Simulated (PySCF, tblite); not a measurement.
# C2H24S2Se2Si8, a complex of two parts: infrared bands, interaction energy and electronic excitations, part 3 of 3

tblite 0.8.0 and PySCF 2.14.0. Atoms count from 0, parts from 1. The steps go on from the part before.

## 7. Ultraviolet spectrum: HF/STO-3G

Job settings and geometry (Å):

```
{"job": {"kind": "uv", "xc": "HF", "basis": "STO-3G", "nstates": 3, "ntriplets": 4, "tda": true, "scf": {"aux": "cc-pvdz-ri", "max_cycle": 92}}, "charge": 0, "multiplicity": 1, "parts": [{"atoms": "0-18", "charge": 0, "multiplicity": 1}, {"atoms": "19-37", "charge": 0, "multiplicity": 1}]}
Si     0.042734    -1.872765     1.587895
Si    -1.553121    -1.901561    -0.101123
Si    -1.566996     0.053750    -1.358477
C     -1.042876     1.474027    -0.185623
Se    -2.358424     1.625396     1.266882
Si    -1.157253     3.083901     2.498743
S     -2.331087     3.741569     4.170347
H      1.290162    -1.254171     1.120735
H     -0.381634    -1.086795     2.751329
H      0.428038    -3.188797     2.106393
H     -2.894306    -2.125372     0.468472
H     -1.350809    -3.040579    -1.007425
H     -2.840462     0.480308    -1.951378
H     -0.574630     0.111468    -2.442658
H     -0.999160     2.439559    -0.686103
H     -0.076803     1.280923     0.280029
H     -0.801198     4.250009     1.690495
H      0.033615     2.454990     3.058206
H     -3.517267     3.471706     3.645830
Si    -4.744776     0.133056     3.787821
Si    -2.884050    -0.024547     5.171877
Si    -2.649074    -2.046950     6.290391
C     -1.949040    -3.408080     5.138295
Se    -2.972735    -3.497773     3.466904
Si    -2.099728    -5.455854     2.760635
S     -2.649139    -5.758210     0.707036
H     -4.632244    -0.713559     2.598267
H     -5.960192    -0.263545     4.504093
H     -4.984430     1.502324     3.308180
H     -2.889430     1.029359     6.195534
H     -1.648498     0.242184     4.408828
H     -3.928408    -2.587408     6.772829
H     -1.735281    -2.103689     7.442416
H     -2.009041    -4.393191     5.597709
H     -0.913048    -3.217391     4.859551
H     -2.632139    -6.565242     3.551720
H     -0.642933    -5.441691     2.807193
H     -3.600255    -4.837890     0.661290
```

Level: TDA HF/STO-3G, vertical, gas phase, core orbitals frozen in the response.

Standard output:

```text
final grid: 296392 points
cycle   1  E = -7907.7688213024  dE = -8.407e+00  |g| = 7.302e-01  |ddm| = 6.848e+00
cycle   2  E = -7908.0777329264  dE = -3.089e-01  |g| = 1.701e-01  |ddm| = 1.916e+00
cycle   3  E = -7908.0905947502  dE = -1.286e-02  |g| = 4.198e-02  |ddm| = 3.584e-01
cycle   4  E = -7908.0917286132  dE = -1.134e-03  |g| = 1.186e-02  |ddm| = 1.075e-01
cycle   5  E = -7908.0918058222  dE = -7.721e-05  |g| = 2.634e-03  |ddm| = 2.822e-02
cycle   6  E = -7908.0918119707  dE = -6.148e-06  |g| = 8.326e-04  |ddm| = 8.056e-03
cycle   7  E = -7908.0918126997  dE = -7.289e-07  |g| = 1.451e-04  |ddm| = 3.360e-03
cycle   8  E = -7908.0918127209  dE = -2.123e-08  |g| = 2.389e-05  |ddm| = 5.812e-04
cycle   9  E = -7908.0918127215  dE = -5.384e-10  |g| = 5.137e-06  |ddm| = 8.908e-05
converged SCF energy = -7908.0918127215

Static polarisability (au): isotropic 143.892, principal 114.410 142.321 174.946

Singlet excitations
state   eV       nm        f      main configurations
  1   7.9820    155.3   0.00024   H->L 0.54, H-1->L 0.24
  2   7.9998    155.0   0.00070   H-1->L+1 0.58, H->L+1 0.27
  3   8.4703    146.4   0.00119   H-3->L+4 0.53, H-3->L 0.14

Triplet excitations (Tamm-Dancoff, eV): 7.1838 7.1952 7.5699 7.5857

== part 1 alone, relaxed ==
final grid: 148200 points
cycle   1  E = -3953.9123057528  dE = -4.179e+00  |g| = 4.705e-01  |ddm| = 4.823e+00
cycle   2  E = -3954.0419749714  dE = -1.297e-01  |g| = 1.082e-01  |ddm| = 1.211e+00
cycle   3  E = -3954.0473654261  dE = -5.390e-03  |g| = 2.781e-02  |ddm| = 2.315e-01
cycle   4  E = -3954.0478689907  dE = -5.036e-04  |g| = 7.611e-03  |ddm| = 7.142e-02
cycle   5  E = -3954.0479024421  dE = -3.345e-05  |g| = 1.876e-03  |ddm| = 1.858e-02
cycle   6  E = -3954.0479054513  dE = -3.009e-06  |g| = 5.517e-04  |ddm| = 5.635e-03
cycle   7  E = -3954.0479057642  dE = -3.129e-07  |g| = 7.926e-05  |ddm| = 2.231e-03
cycle   8  E = -3954.0479057703  dE = -6.115e-09  |g| = 1.084e-05  |ddm| = 3.150e-04
cycle   9  E = -3954.0479057704  dE = -1.091e-10  |g| = 2.163e-06  |ddm| = 3.957e-05
converged SCF energy = -3954.0479057704

Static polarisability (au): isotropic 72.840, principal 61.492 63.833 93.196

Singlet excitations
state   eV       nm        f      main configurations
  1   7.9589    155.8   0.00078   H->L 0.50, H->L+1 0.37, H->L+2 0.09
  2   8.4856    146.1   0.00021   H-1->L+2 0.53, H-1->L+1 0.19, H-1->L+4 0.16
  3   9.6389    128.6   0.01547   H->L+2 0.58, H->L+1 0.22, H->L+4 0.11

Triplet excitations (Tamm-Dancoff, eV): 7.1576 7.5833 8.4903 8.5329
```

It took 16 s on 1 thread of Arm Neoverse V2, shared host; peak memory 0.92 GiB.

It converged, yet the result is unsound: the fitting basis cc-pvdz-ri is not made for Coulomb and exchange fitting here; the basis STO-3G is minimal.

## 8. Interaction energy: minimum 2 of the search, PBE0-D3(BJ)/def2-SVP

Job settings and geometry (Å):

```
{"job": {"kind": "inter", "xc": "PBE0", "basis": "def2-SVP", "disp": "d3bj"}, "charge": 0, "multiplicity": 1, "parts": [{"atoms": "0-18", "charge": 0, "multiplicity": 1}, {"atoms": "19-37", "charge": 0, "multiplicity": 1}]}
Si     1.408409    -1.932148     0.749565
Si    -0.061052    -2.195524    -1.035736
Si    -0.595696    -0.234044    -2.175068
C     -0.246677     1.232803    -0.990705
Se    -1.379229     1.081049     0.610974
Si     0.026261     2.094785     2.053659
S     -0.594078     1.587533     4.047547
H      2.522393    -1.044362     0.380616
H      0.759147    -1.313153     1.911380
H      2.005829    -3.182186     1.219706
H     -1.305873    -2.841641    -0.586501
H      0.483821    -3.144390    -2.022384
H     -1.991191    -0.070072    -2.602168
H      0.229382     0.072576    -3.354119
H     -0.457198     2.200331    -1.442652
H      0.786754     1.230266    -0.647336
H      0.020198     3.550069     1.928079
H      1.367028     1.545221     1.898153
H     -1.865629     1.347179     3.760030
Si     4.972290     0.371555     2.141086
Si     4.876903    -1.706849     3.174266
Si     3.152155    -2.013243     4.703391
C      2.358546    -0.309992     5.058961
Se     3.682807     0.896348     5.858562
Si     2.421039     2.766089     5.756471
S      3.596974     4.393300     6.520243
H      3.657500     1.035040     2.153269
H      5.898295     1.305414     2.781103
H      5.350937     0.306632     0.726161
H      6.163626    -1.976919     3.839668
H      4.795315    -2.778136     2.164842
H      3.549693    -2.542901     6.015730
H      2.029266    -2.848981     4.251000
H      1.521031    -0.371914     5.751409
H      2.007730     0.169331     4.145966
H      1.217948     2.638044     6.568982
H      2.127961     3.111662     4.370038
H      4.494433     3.656453     7.158362
```

Level: PBE0-D3(BJ)/def2-SVP interaction energy, counterpoise and uncorrected, gas phase.

Standard output:

```text
part 1, own basis, geometry of the cluster
coarse grid: 74144 points
cycle   1  E = -4001.2660621634  dE = -7.696e-01  |g| = 3.044e-01  |ddm| = 4.152e+00
cycle   2  E = -4001.2674260003  dE = -1.364e-03  |g| = 2.923e-01  |ddm| = 8.110e-01
cycle   3  E = -4001.2932435914  dE = -2.582e-02  |g| = 6.253e-02  |ddm| = 4.513e-01
cycle   4  E = -4001.2943167305  dE = -1.073e-03  |g| = 2.083e-02  |ddm| = 9.325e-02
cycle   5  E = -4001.2944506227  dE = -1.339e-04  |g| = 6.373e-03  |ddm| = 3.370e-02
cycle   6  E = -4001.2944610626  dE = -1.044e-05  |g| = 1.433e-03  |ddm| = 8.831e-03
cycle   7  E = -4001.2944617288  dE = -6.662e-07  |g| = 3.274e-04  |ddm| = 2.444e-03
final grid: 148200 points
cycle   8  E = -4001.2944657961  dE = -5.035e-08  |g| = 4.202e-04  |ddm| = 2.467e-03
cycle   9  E = -4001.2944657535  dE =  4.257e-08  |g| = 5.803e-04  |ddm| = 1.394e-03
cycle  10  E = -4001.2944658547  dE = -1.012e-07  |g| = 4.709e-05  |ddm| = 7.592e-04
cycle  11  E = -4001.2944658553  dE = -6.548e-10  |g| = 1.305e-05  |ddm| = 7.785e-05
converged SCF energy = -4001.2944658553

part 2, own basis, geometry of the cluster
coarse grid: 74144 points
cycle   1  E = -4001.2655844900  dE = -7.624e-01  |g| = 3.050e-01  |ddm| = 4.143e+00
cycle   2  E = -4001.2677551975  dE = -2.171e-03  |g| = 2.887e-01  |ddm| = 8.036e-01
cycle   3  E = -4001.2928786586  dE = -2.512e-02  |g| = 6.170e-02  |ddm| = 4.414e-01
cycle   4  E = -4001.2939147557  dE = -1.036e-03  |g| = 2.087e-02  |ddm| = 9.205e-02
cycle   5  E = -4001.2940505395  dE = -1.358e-04  |g| = 6.121e-03  |ddm| = 3.342e-02
cycle   6  E = -4001.2940601388  dE = -9.599e-06  |g| = 1.419e-03  |ddm| = 8.489e-03
final grid: 148200 points
cycle   7  E = -4001.2940566105  dE =  2.505e-07  |g| = 1.752e-03  |ddm| = 4.758e-03
cycle   8  E = -4001.2940558844  dE =  7.261e-07  |g| = 2.323e-03  |ddm| = 5.366e-03
cycle   9  E = -4001.2940576225  dE = -1.738e-06  |g| = 1.693e-04  |ddm| = 3.060e-03
cycle  10  E = -4001.2940576306  dE = -8.130e-09  |g| = 2.599e-05  |ddm| = 2.317e-04
cycle  11  E = -4001.2940576308  dE = -1.901e-10  |g| = 5.802e-06  |ddm| = 3.787e-05
converged SCF energy = -4001.2940576308

part 1, own basis, relaxed alone: E = -4001.2939193619 (as before)

part 2, own basis, relaxed alone: E = -4001.2939193619 (as before)

cluster
final grid: 296392 points
cycle   1  E = -8002.5915585792  dE = -6.096e-03  |g| = 2.241e-02  |ddm| = 4.886e-01
cycle   2  E = -8002.5915843289  dE = -2.575e-05  |g| = 2.254e-02  |ddm| = 7.487e-02
cycle   3  E = -8002.5917629428  dE = -1.786e-04  |g| = 3.132e-03  |ddm| = 3.801e-02
cycle   4  E = -8002.5917655374  dE = -2.595e-06  |g| = 1.250e-03  |ddm| = 5.869e-03
cycle   5  E = -8002.5917660099  dE = -4.725e-07  |g| = 3.659e-04  |ddm| = 2.171e-03
cycle   6  E = -8002.5917660505  dE = -4.065e-08  |g| = 1.157e-04  |ddm| = 5.880e-04
cycle   7  E = -8002.5917660545  dE = -3.945e-09  |g| = 2.534e-05  |ddm| = 1.704e-04
cycle   8  E = -8002.5917660547  dE = -1.855e-10  |g| = 5.734e-06  |ddm| = 3.938e-05
converged SCF energy = -8002.5917660547

part 1 in the basis of the cluster
final grid: 296392 points
cycle   1  E = -4001.2964957385  dE = -2.037e-03  |g| = 4.908e-03  |ddm| = 3.140e-01
cycle   2  E = -4001.2965090871  dE = -1.335e-05  |g| = 2.915e-03  |ddm| = 1.875e-02
cycle   3  E = -4001.2965115887  dE = -2.502e-06  |g| = 1.224e-03  |ddm| = 6.675e-03
cycle   4  E = -4001.2965120559  dE = -4.672e-07  |g| = 4.137e-04  |ddm| = 2.203e-03
cycle   5  E = -4001.2965121058  dE = -4.994e-08  |g| = 6.944e-05  |ddm| = 5.430e-04
cycle   6  E = -4001.2965121071  dE = -1.235e-09  |g| = 2.296e-05  |ddm| = 1.022e-04
cycle   7  E = -4001.2965121072  dE = -1.728e-10  |g| = 4.848e-06  |ddm| = 3.466e-05
converged SCF energy = -4001.2965121072

part 2 in the basis of the cluster
final grid: 296392 points
cycle   1  E = -4001.2953081881  dE = -1.257e-03  |g| = 2.318e-03  |ddm| = 2.414e-01
cycle   2  E = -4001.2953116093  dE = -3.421e-06  |g| = 7.089e-04  |ddm| = 1.008e-02
cycle   3  E = -4001.2953117133  dE = -1.040e-07  |g| = 5.391e-04  |ddm| = 1.910e-03
cycle   4  E = -4001.2953118195  dE = -1.063e-07  |g| = 9.846e-05  |ddm| = 8.299e-04
cycle   5  E = -4001.2953118219  dE = -2.376e-09  |g| = 3.215e-05  |ddm| = 1.487e-04
cycle   6  E = -4001.2953118222  dE = -2.510e-10  |g| = 8.769e-06  |ddm| = 4.180e-05
converged SCF energy = -4001.2953118222

Interaction energy (kcal/mol)
  counterpoise       -7.082
  uncorrected        -9.162
  dispersion part    -7.118
  deformation        -0.621
  binding            -7.704

Decomposition of the uncorrected value (kcal/mol)
  electrostatic      -3.510
  Pauli               5.422
  orbital            -3.955
  dispersion         -7.118

Charge of each part in the cluster: 0.005 -0.005
```

Wall time 5.5 min (1 thread of Arm Neoverse V2, shared host); peak memory 1.2 GiB.

Counterpoise interaction energy: -7.08 kcal/mol.

## 9. Comparing the runs

Energies in kcal/mol, with wall time:

```tsv
run	counterpoise	BSSE	electrostatic	Pauli	orbital	dispersion	time
PBE0-D3(BJ)/def2-SVP	-10.36	3.63	-5.10	7.63	-6.62	-9.90	6.5 min
PBE0-D4/def2-SVP	-9.73	3.63	-5.10	7.63	-6.62	-9.27	5.5 min
PBE-D3(BJ)/def2-SVP	-9.43	4.01	-4.97	8.77	-7.84	-9.40	4.4 min
minimum 2 of the search, PBE0-D3(BJ)/def2-SVP	-7.08	2.08	-3.51	5.42	-3.96	-7.12	5.5 min
```

## 10. Results

What follows sums up all 3 parts.

| quantity | value |
| --- | --- |
| binding energy (GFN2-xTB) | -9.33 kcal/mol |
| strongest single infrared mode (GFN2-xTB) | 795 cm⁻¹ |
| interaction energy, counterpoise (PBE0-D3(BJ)/def2-SVP) | -10.36 kcal/mol |
| superposition error | 3.63 kcal/mol |
| binding energy (with deformation) | -10.08 kcal/mol |
| ΔG of binding, 298 K, 1 atm (xTB thermal terms) | +5.6 kcal/mol |
| range of the interaction energy over the runs of this table | -10.36 to -7.08 kcal/mol |
| runs | 7, of which 0 failed and 1 ended on unsound input |

In the structure that the search hands on, at its xTB geometry, the leading contact, judged by the atoms' radii, is Se4···Si19 (inside the van der Waals sum, 3.78 Å). No mode is imaginary at GFN2-xTB; the softest lies at 11 cm⁻¹. Of the attraction, dispersion 46 %, orbital 31 %, electrostatic 24 %; Pauli repulsion takes back 7.63 kcal/mol. The terms sum to the uncorrected energy, so the orbital term holds the superposition error. The superposition error is 35 % of the corrected value, so this basis is small for the task. With harmonic xTB thermal terms the free energy of binding in the gas phase is about +5.6 kcal/mol; soft modes make that rough. The geometry is that of tight binding, not a minimum at this level, so the binding values are rough. A part with a negative deformation was relaxed at another level. The interaction energy runs from -10.36 (PBE0-D3(BJ)/def2-SVP) to -7.08 kcal/mol (minimum 2 of the search, PBE0-D3(BJ)/def2-SVP). 
